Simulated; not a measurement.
**UBHLYP/STO-3G run of SiH3S (SMILES [SiH2]S)**

What is the electronic atomisation energy of SiH3S at UBHLYP/STO-3G? 

The calculation is run with an electronic-structure code.

31 further runs of the same task are left out: 31 set aside as unsound or not needed.

**1. The system as given**

SiH3S has 5 atoms, charge 0, and is taken as a doublet. SMILES: `[SiH2]S`. Geometry: relaxed at PBE0-D4/def2-TZVP. This is one conformer, not always the lowest.

Bond lengths: Si1–S2 2.132 Å, Si1–H3 1.492 Å, Si1–H4 1.488 Å, S2–H5 1.344 Å. Angles: Si1–S2–H5 94.7°, S2–Si1–H3 111.4°, S2–Si1–H4 105.0°, H3–Si1–H4 110.5°.

**2. A single-point energy at UBHLYP/STO-3G**

in.yaml reads:

```yaml
basis:
  gaussian:
    orbitals: STO-3G
crystal:
  periodic: [false, false, false]
  atoms:
    - {symbol: Si, position_ang: [-0.096300, -0.694000, -0.309300]}
    - {symbol: S, position_ang: [0.273100, 1.406000, -0.294500]}
    - {symbol: H, position_ang: [-0.094500, -1.256800, 1.073000]}
    - {symbol: H, position_ang: [-1.440300, -0.843200, -0.929900]}
    - {symbol: H, position_ang: [1.407800, 1.314300, 0.419300]}
accuracy: high
hamiltonian:
  xc: {name: BHLYP}
magnetization:
  spin_polarized: true
  initial_magnetization: 1
```

The run is started by

```bash
$ dft run in.yaml --threads 1 --pin off --max-ram 2610MiB --events-out events.jsonl --progress --plain --runs-dir runs
```

The log of the run:

```text
Warning: RAYON_NUM_THREADS=1 ignored (pool sized by the plan → 1); use --threads N
Functional definition: BHLYP
  name "BHLYP"
  parameter a = 0.5
  exchange = (1 - a)*b88_x + a*exact_x
  correlation = lyp_c
364 factors; integrals over basis functions are off by at most 2.7e-8 eV
mean field evaluation 1: about -18548.4654 eV, gradient 8.0e0 eV
mean field evaluation 2: about -18548.9051 eV, gradient 4.5e0 eV
mean field evaluation 4: about -18549.0962 eV, gradient 2.1e-1 eV
mean field evaluation 8: about -18549.0888 eV, gradient 3.5e-3 eV
mean field evaluation 16: about -18549.0888 eV, gradient 7.2e-7 eV
mean field -18549.08880132 eV, -681.6664404246 hartree, gradient 1.7e-8 eV, S^2 0.751571; 0 other end points of the search recorded, 0 dependent functions left out
reference -18549.08881972 eV, -681.6664411009 hartree; 17, 16 occupied and 4, 5 virtual orbitals, 364 factors
Total energy: -18549.08881972 eV, -681.6664411009 hartree
```

It took 1.2 s on 1 thread of Intel Xeon Platinum 8488C (Sapphire Rapids), shared host; peak memory 0.15 GiB.

**3. The H atom**

input.yaml reads:

```yaml
crystal:
  periodic: [false, false, false]
  atoms:
    - {symbol: H, position_ang: [0.000000, 0.000000, 0.000000]}
basis:
  gaussian:
    orbitals: STO-3G
magnetization:
  spin_polarized: true
  initial_magnetization: 1
hamiltonian:
  xc: {name: BHLYP}
accuracy: high
```

The run is started by

```bash
$ dft run input.yaml --threads 1 --pin off --max-ram 2610MiB --events-out events.jsonl --progress --plain --runs-dir runs
```

The log of the run:

```text
Warning: RAYON_NUM_THREADS=1 ignored (pool sized by the plan → 1); use --threads N
[... 5 set-up lines as earlier in the session ...]
1 factors; integrals over basis functions are off by at most 4.6e-10 eV
mean field evaluation 1: about -12.6441 eV, gradient 0.0e0 eV
mean field evaluation 2: about -12.6441 eV, gradient 0.0e0 eV
mean field -12.64407579 eV, -0.4646612147 hartree, gradient 0.0e0 eV, S^2 0.750000; 0 other end points of the search recorded, 0 dependent functions left out
reference -12.64408485 eV, -0.4646615477 hartree; 1, 0 occupied and 0, 1 virtual orbitals, 1 factors
Total energy: -12.64408485 eV, -0.4646615477 hartree
```

Run time: 0.06 s. Hardware: 1 thread of Intel Xeon Platinum 8488C (Sapphire Rapids), shared host.

**4. The S atom at the same level**

run.yaml reads:

```yaml
basis:
  gaussian: {orbitals: STO-3G}
crystal:
  periodic: [false, false, false]
  atoms:
    - {symbol: S, position_ang: [0.000000, 0.000000, 0.000000]}
total_charge: 0
magnetization: {spin_polarized: true, initial_magnetization: 2}
hamiltonian: {xc: {name: BHLYP}}
accuracy: high
```

Run the same way, it converges to -393.69688 Eh (log not shown).

**5. The Si atom**

in.yaml reads:

```yaml
crystal:
  periodic: [false, false, false]
  atoms:
    - {symbol: Si, position_ang: [0.000000, 0.000000, 0.000000]}
basis:
  gaussian: {orbitals: STO-3G}
magnetization: {spin_polarized: true, initial_magnetization: 2}
hamiltonian: {xc: {name: BHLYP}}
accuracy: high
```

Run the same way, it converges to -285.95554 Eh (log not shown).

**6. What came out**

At UBHLYP/STO-3G:

| quantity | value |
| --- | --- |
| molecule: total energy | -681.66644 Eh |
| molecule: ⟨S²⟩ | 0.752 |
| H atom: total energy | -0.46466 Eh |
| H atom: ⟨S²⟩ | 0.750 |
| S atom: total energy | -393.69688 Eh |
| S atom: ⟨S²⟩ | 2.000 |
| Si atom: total energy | -285.95554 Eh |
| Si atom: ⟨S²⟩ | 2.000 |
| electronic atomisation energy | 16.872 eV |

In words: Taking the molecule apart into free atoms costs 16.87 eV (1628 kJ/mol), before zero-point energy and without spin-orbit coupling. In a minimal basis such a difference can be off by several eV, whatever the method.
